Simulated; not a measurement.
# Alloy of AgGaS2 and AgInS2 (10 of 16 Ga sites exchanged), 64 atoms

How does this alloy cell relax, and what gap do PBEsol, HSE06 and r²SCAN give?

Method: density functional theory, PAW datasets, plane waves.

### 1 The system as built

64 atoms (16 Ag, 10 In, 6 Ga, 32 S); a = 11.492 Å, b = 11.492 Å, c = 11.011 Å, α = 90.00°, β = 90.00°, γ = 90.00°. All atoms were shaken off their sites by about 0.02 Å along each axis.

The runs, in order: (2) PBEsol cell relaxation at the single k point (¼, ¼, ¼), on 1 × NVIDIA GB200 with 8 threads of Arm Neoverse-V2; (3) HSE06 single point at the Γ point alone, on 1 × NVIDIA GB200 with 8 threads of Arm Neoverse-V2; (4) r²SCAN single point at the Γ point alone, on 1 × NVIDIA GB200 with 8 threads of Arm Neoverse-V2.

### 2 PBEsol relaxation of the cell and the positions

Input file in.yaml:

```yaml
crystal:
  lattice:
    - [11.491578, -0.000100, -0.000090]
    - [-0.000100, 11.491578, -0.000090]
    - [-0.000085, -0.000085, 11.011301]
  atoms:
    - { symbol: Ag, position: [0.001452, 0.002003, 0.998362] }
    - { symbol: Ag, position: [0.000004, 0.500495, 0.997983] }
    - { symbol: Ag, position: [0.500113, 0.997837, 0.000638] }
    - { symbol: Ag, position: [0.503362, 0.499961, 0.997123] }
    - { symbol: Ag, position: [0.999700, 0.248900, 0.251046] }
    - { symbol: Ag, position: [0.005172, 0.750733, 0.249071] }
    - { symbol: Ag, position: [0.499346, 0.249141, 0.251029] }
    - { symbol: Ag, position: [0.501285, 0.749608, 0.247038] }
    - { symbol: Ag, position: [0.251588, 0.998292, 0.750864] }
    - { symbol: Ag, position: [0.246910, 0.498805, 0.752135] }
    - { symbol: Ag, position: [0.752301, 0.998764, 0.752040] }
    - { symbol: Ag, position: [0.748507, 0.498978, 0.753586] }
    - { symbol: Ag, position: [0.251644, 0.250169, 0.498650] }
    - { symbol: Ag, position: [0.248819, 0.748764, 0.503331] }
    - { symbol: Ag, position: [0.751718, 0.250087, 0.501259] }
    - { symbol: Ag, position: [0.748998, 0.749260, 0.503525] }
    - { symbol: In, position: [0.002295, 0.996235, 0.498417] }
    - { symbol: In, position: [0.248028, 0.000215, 0.253108] }
    - { symbol: In, position: [0.251969, 0.500979, 0.246588] }
    - { symbol: In, position: [0.747565, 0.999003, 0.249291] }
    - { symbol: In, position: [0.247109, 0.250058, 0.999037] }
    - { symbol: In, position: [0.247611, 0.749736, 0.002956] }
    - { symbol: In, position: [0.749434, 0.249863, 0.998948] }
    - { symbol: In, position: [0.001483, 0.251901, 0.751695] }
    - { symbol: In, position: [0.503223, 0.248940, 0.752296] }
    - { symbol: In, position: [0.500239, 0.749097, 0.750911] }
    - { symbol: Ga, position: [0.998804, 0.500014, 0.497075] }
    - { symbol: Ga, position: [0.497412, 0.996981, 0.499729] }
    - { symbol: Ga, position: [0.500453, 0.500616, 0.498528] }
    - { symbol: Ga, position: [0.748182, 0.501819, 0.248477] }
    - { symbol: Ga, position: [0.752313, 0.748590, 0.001257] }
    - { symbol: Ga, position: [0.998171, 0.750301, 0.753244] }
    - { symbol: S, position: [0.132925, 0.127035, 0.125340] }
    - { symbol: S, position: [0.130964, 0.631291, 0.127451] }
    - { symbol: S, position: [0.630192, 0.124294, 0.123062] }
    - { symbol: S, position: [0.635090, 0.624633, 0.125024] }
    - { symbol: S, position: [0.121002, 0.124903, 0.623996] }
    - { symbol: S, position: [0.120969, 0.627212, 0.626586] }
    - { symbol: S, position: [0.616077, 0.120076, 0.625561] }
    - { symbol: S, position: [0.618499, 0.624792, 0.627556] }
    - { symbol: S, position: [0.371315, 0.375333, 0.124273] }
    - { symbol: S, position: [0.364963, 0.875287, 0.126964] }
    - { symbol: S, position: [0.870104, 0.375636, 0.121897] }
    - { symbol: S, position: [0.871227, 0.874200, 0.122971] }
    - { symbol: S, position: [0.375470, 0.117960, 0.374141] }
    - { symbol: S, position: [0.374861, 0.615662, 0.377029] }
    - { symbol: S, position: [0.874190, 0.117088, 0.376603] }
    - { symbol: S, position: [0.874442, 0.616221, 0.374078] }
    - { symbol: S, position: [0.125558, 0.381585, 0.373986] }
    - { symbol: S, position: [0.125777, 0.880790, 0.376600] }
    - { symbol: S, position: [0.624618, 0.386026, 0.375892] }
    - { symbol: S, position: [0.622596, 0.883059, 0.378726] }
    - { symbol: S, position: [0.124650, 0.367490, 0.876447] }
    - { symbol: S, position: [0.122798, 0.867163, 0.872689] }
    - { symbol: S, position: [0.627274, 0.368841, 0.872387] }
    - { symbol: S, position: [0.623695, 0.866878, 0.878558] }
    - { symbol: S, position: [0.381859, 0.372590, 0.624560] }
    - { symbol: S, position: [0.386100, 0.877264, 0.624761] }
    - { symbol: S, position: [0.883440, 0.374723, 0.622888] }
    - { symbol: S, position: [0.884093, 0.874598, 0.624620] }
    - { symbol: S, position: [0.372344, 0.132930, 0.874552] }
    - { symbol: S, position: [0.374221, 0.631371, 0.874505] }
    - { symbol: S, position: [0.874295, 0.128288, 0.876718] }
    - { symbol: S, position: [0.875239, 0.631156, 0.872413] }
  symmetry: { detect: false }
kpoints:
  mp_grid: { grid: [1, 1, 1], shift: [0.25, 0.25, 0.25] }
hamiltonian:
  xc: pbesol
scf:
  occupations: { method: fermi_dirac, width: 0.01 }
relax:
  f_tol: 0.03
  max_steps: 80
  escape_saddle: false
  adjacent_minimum: "off"
  cell: { fix: [alpha, beta, gamma] }
output:
  forces: true
  eigenvalues: true
  populations: true
```

On the command line:

```
dft run in.yaml --threads 8 --pin off --max-ram 118750MiB --runs-dir r --events-out ev --progress --plain --backend cuda --devices 0, --max-vram 170GiB
```

The log of this run was not kept. Its report gave:

```
                           item             value
                    plane waves             28429
                       k points                 1
                          bands               423
                      electrons               704
SCF iterations of the last step                 4
               free energy (eV)      -226415.2171
        E at zero smearing (eV)      -226415.2171
              Fermi energy (eV)             8.000
           largest force (eV/Å)  0.028 on atom 29
                 pressure (GPa)              0.00
```

It took 8.6 s on 1 × NVIDIA GB200 with 8 threads of Arm Neoverse-V2, shared host; peak host memory 2.1 GiB.

Step by step (solves on a freshly chosen basis count as rows, and their energies jump a little):

| accepted step | energy change (eV) | largest force component (eV/Å) | SCF cycles | pressure (GPa) |
| --- | --- | --- | --- | --- |
| 1 | 0.000 | 1.341 | 9 | 0.71 |
| 2 | -1.898 | 0.432 | 7 | -0.52 |
| 3 | -1.930 | 0.275 | 7 | -0.03 |
| 4 | -2.058 | 0.060 | 6 | -0.01 |
| 5 | -2.066 | 0.032 | 8 | 0.01 |
| 6 | -2.068 | 0.025 | 8 | 0.00 |
| 7 | -2.068 | 0.025 | 4 | 0.00 |

Largest shifts, less the median shift:

```csv
atom,shift (Å),dx,dy,dz
S38,0.264,-0.259,-0.032,-0.036
Ag10,0.233,0.019,0.069,-0.222
S57,0.223,0.076,0.134,-0.161
S49,0.211,-0.104,0.084,0.164
S43,0.198,-0.056,0.056,0.182
S40,0.177,0.021,-0.111,-0.136
S54,0.171,-0.092,-0.076,-0.122
Ag4,0.168,-0.002,0.073,0.151
```

|  | before | after | change |
| --- | --- | --- | --- |
| a (Å) | 11.492 | 11.487 | -0.04 % |
| b (Å) | 11.492 | 11.487 | -0.04 % |
| c (Å) | 11.011 | 11.017 | +0.05 % |
| volume (Å³/atom) | 22.721 | 22.715 | -0.02 % |

Bond lengths by pair after relaxation (within a distance cut, which drops stretched bonds):

```
pair  count  mean (Å)  spread (Å)  least   most
Ag–S     64     2.508       0.017  2.473  2.545
Ga–S     24     2.300       0.011  2.277  2.320
In–S     40     2.472       0.008  2.459  2.487
```

At the single k point (¼, ¼, ¼) the filled levels end at 7.270 eV and the empty ones begin at 8.729 eV, a spacing of 1.46 eV.

### 3 Single point with HSE06

Input file in.yaml:

```yaml
crystal:
  lattice:
    - [11.487257, -0.000100, -0.000090]
    - [-0.000100, 11.486748, -0.000090]
    - [-0.000085, -0.000085, 11.017335]
  atoms:
    - { symbol: Ag, position: [0.002623, 0.995653, 0.997448] }
    - { symbol: Ag, position: [0.992620, 0.500241, 0.002884] }
    - { symbol: Ag, position: [0.501920, 0.999513, 0.994254] }
    - { symbol: Ag, position: [0.503881, 0.506641, 0.010973] }
    - { symbol: Ag, position: [0.005722, 0.253953, 0.258032] }
    - { symbol: Ag, position: [0.993062, 0.749634, 0.252482] }
    - { symbol: Ag, position: [0.505012, 0.249699, 0.264351] }
    - { symbol: Ag, position: [0.506167, 0.744486, 0.247051] }
    - { symbol: Ag, position: [0.249506, 0.993766, 0.749937] }
    - { symbol: Ag, position: [0.249258, 0.505128, 0.732128] }
    - { symbol: Ag, position: [0.746846, 0.998644, 0.757454] }
    - { symbol: Ag, position: [0.757147, 0.502954, 0.751252] }
    - { symbol: Ag, position: [0.252260, 0.253695, 0.500458] }
    - { symbol: Ag, position: [0.250491, 0.744838, 0.515663] }
    - { symbol: Ag, position: [0.742375, 0.253835, 0.492391] }
    - { symbol: Ag, position: [0.752636, 0.749999, 0.499136] }
    - { symbol: In, position: [0.000024, 0.995179, 0.503038] }
    - { symbol: In, position: [0.253893, 0.995980, 0.252737] }
    - { symbol: In, position: [0.250930, 0.503053, 0.258329] }
    - { symbol: In, position: [0.746350, 0.996169, 0.249537] }
    - { symbol: In, position: [0.250540, 0.253200, 0.000255] }
    - { symbol: In, position: [0.246732, 0.746044, 0.994394] }
    - { symbol: In, position: [0.748688, 0.255106, 0.003382] }
    - { symbol: In, position: [0.000460, 0.255671, 0.746436] }
    - { symbol: In, position: [0.502974, 0.250821, 0.741199] }
    - { symbol: In, position: [0.506158, 0.744748, 0.747397] }
    - { symbol: Ga, position: [0.991470, 0.502743, 0.499750] }
    - { symbol: Ga, position: [0.501625, 0.997252, 0.500729] }
    - { symbol: Ga, position: [0.504772, 0.504483, 0.494321] }
    - { symbol: Ga, position: [0.752609, 0.503965, 0.251889] }
    - { symbol: Ga, position: [0.755384, 0.746744, 0.000131] }
    - { symbol: Ga, position: [0.992550, 0.746738, 0.748561] }
    - { symbol: S, position: [0.127233, 0.123382, 0.126715] }
    - { symbol: S, position: [0.125862, 0.623682, 0.127325] }
    - { symbol: S, position: [0.623727, 0.125351, 0.125180] }
    - { symbol: S, position: [0.647421, 0.625515, 0.125423] }
    - { symbol: S, position: [0.124189, 0.125235, 0.624417] }
    - { symbol: S, position: [0.099090, 0.624738, 0.623421] }
    - { symbol: S, position: [0.620228, 0.114587, 0.615578] }
    - { symbol: S, position: [0.621063, 0.615421, 0.615372] }
    - { symbol: S, position: [0.374442, 0.374556, 0.132615] }
    - { symbol: S, position: [0.373520, 0.870323, 0.120529] }
    - { symbol: S, position: [0.865941, 0.380813, 0.138539] }
    - { symbol: S, position: [0.865591, 0.867873, 0.117275] }
    - { symbol: S, position: [0.382185, 0.114013, 0.385847] }
    - { symbol: S, position: [0.382867, 0.621695, 0.384989] }
    - { symbol: S, position: [0.874431, 0.118829, 0.374772] }
    - { symbol: S, position: [0.872751, 0.611691, 0.374798] }
    - { symbol: S, position: [0.117191, 0.389179, 0.388976] }
    - { symbol: S, position: [0.126130, 0.870314, 0.377112] }
    - { symbol: S, position: [0.625500, 0.396922, 0.370675] }
    - { symbol: S, position: [0.617247, 0.880017, 0.382400] }
    - { symbol: S, position: [0.126167, 0.379752, 0.872857] }
    - { symbol: S, position: [0.115463, 0.860871, 0.861726] }
    - { symbol: S, position: [0.623881, 0.376058, 0.872808] }
    - { symbol: S, position: [0.632302, 0.859010, 0.884969] }
    - { symbol: S, position: [0.389219, 0.384583, 0.610093] }
    - { symbol: S, position: [0.388531, 0.879446, 0.621434] }
    - { symbol: S, position: [0.878601, 0.379937, 0.613533] }
    - { symbol: S, position: [0.878923, 0.867619, 0.633575] }
    - { symbol: S, position: [0.374330, 0.129033, 0.869658] }
    - { symbol: S, position: [0.375409, 0.621710, 0.870845] }
    - { symbol: S, position: [0.875093, 0.131459, 0.875350] }
    - { symbol: S, position: [0.874848, 0.638332, 0.875280] }
kpoints:
  mp_grid: { grid: [1, 1, 1] }
hamiltonian:
  xc: hse06
scf:
  occupations: { method: fermi_dirac, width: 0.01 }
output:
  forces: true
  eigenvalues: true
  populations: true
  eigenstates: { kpoints: [[0, 0, 0]], e_range: [-6.0, 6.0], localisation: true }
```

On the command line:

```
dft run in.yaml --threads 8 --pin off --max-ram 118750MiB --runs-dir r --events-out ev --progress --plain --backend cuda --devices 0, --max-vram 170GiB
```

From the report of the run (the log itself wasn't saved):

```csv
item,value
plane waves,28429
k points,1
bands,423
electrons,704
SCF iterations,20
outer exchange loops,2
free energy (eV),-229135.0845
E at zero smearing (eV),-229135.0845
Fermi energy (eV),7.682
largest force (eV/Å),0.555 on atom 63
```

Run time: 26 s. Hardware: 1 × NVIDIA GB200 with 8 threads of Arm Neoverse-V2, shared host; peak host memory 4.8 GiB.

At the Γ point alone the filled levels end at 6.845 eV and the empty ones begin at 8.518 eV, a spacing of 1.67 eV.

The states next to the gap (eigenstates.tsv), from the top filled level:

| level (eV) | spin | filling | atoms sharing it | main element | its share | largest atom |
| --- | --- | --- | --- | --- | --- | --- |
| -0.49 | both | 2.00 | 34.7 | S | 0.61 | – |
| -0.45 | both | 2.00 | 31.2 | S | 0.60 | – |
| -0.40 | both | 2.00 | 24.7 | S | 0.61 | – |
| -0.35 | both | 2.00 | 24.2 | S | 0.61 | – |
| -0.20 | both | 2.00 | 52.4 | S | 0.65 | – |
| -0.18 | both | 2.00 | 51.4 | S | 0.65 | – |
| 0.00 | both | 2.00 | 49.7 | S | 0.66 | – |
| 1.67 | both | 0.00 | 60.8 | S | 0.43 | – |

The largest force by HSE06 is 0.55 eV/Å, on S63: the geometry is not this level's minimum.

### 4 r²SCAN on the same atoms

Edit in.yaml of step 3 so:

```diff
@@ -73,3 +73,3 @@
 hamiltonian:
-  xc: hse06
+  xc: r2scan
 scf:
```

On the command line:

```
dft run in.yaml --threads 8 --pin off --max-ram 118750MiB --runs-dir r --events-out ev --progress --plain --backend cuda --devices 0, --max-vram 170GiB
```

The log of this run was not kept. Its report gave:

| item | value |
| --- | --- |
| plane waves | 36865 |
| k points | 1 |
| bands | 423 |
| electrons | 704 |
| SCF iterations | 9 |
| free energy (eV) | -229545.2573 |
| E at zero smearing (eV) | -229545.2573 |
| Fermi energy (eV) | 7.823 |
| largest force (eV/Å) | 0.473 on atom 36 |

Wall time 4.5 s (1 × NVIDIA GB200 with 8 threads of Arm Neoverse-V2, shared host); peak host memory 3.8 GiB.

Top filled level 7.327 eV, lowest empty level 8.318 eV: 0.99 eV apart at the Γ point alone.

Frontier states and how far they spread:

```
level (eV)  spin  filling  atoms sharing it  main element  its share  largest atom
     -0.44  both     2.00              37.4             S       0.56             –
     -0.39  both     2.00              30.4             S       0.56             –
     -0.36  both     2.00              23.9             S       0.56             –
     -0.30  both     2.00              24.7             S       0.56             –
     -0.22  both     2.00              52.0             S       0.61             –
     -0.19  both     2.00              50.0             S       0.60             –
      0.00  both     2.00              49.0             S       0.61             –
      0.99  both     0.00              60.8             S       0.43             –
```

On these atoms r²SCAN leaves forces up to 0.47 eV/Å (on S36), as they were relaxed at another level of theory (and may have been on other k points).

### 5 What came out

```
             level         time   k points  top filled to lowest empty (eV)
PBEsol, relaxation  8.6 s (GPU)  (¼, ¼, ¼)                             1.46
             HSE06   26 s (GPU)          Γ                             1.67
            r²SCAN  4.5 s (GPU)          Γ                             0.99
```

```
     quantity                                                                         value
   relaxation                                              7 recorded steps, 2.07 eV gained
largest shift                                                                  0.26 Å (S38)
 relaxed cell  a = 11.487 Å, b = 11.487 Å, c = 11.017 Å, α = 90.00°, β = 90.00°, γ = 90.00°
   mean bonds                                          Ag–S 2.508, Ga–S 2.300, In–S 2.472 Å
```

**What this shows.** Relaxation gains 2.07 eV, with shifts up to 0.26 Å (S38), while the volume changes by -0.0 %. The mean lengths of the listed bonds run from Ga–S 2.30 Å to Ag–S 2.51 Å. At the same k points, r²SCAN gives a spacing 0.68 eV smaller than the 1.67 eV of HSE06. Rows on different k points differ by sampling as well as by level. Exact exchange costs time: HSE06 ran about 5.8 times as long as r²SCAN on the same kind of device. With one k point the spacing samples only the states that fold onto it, so it can exceed the gap over the zone.
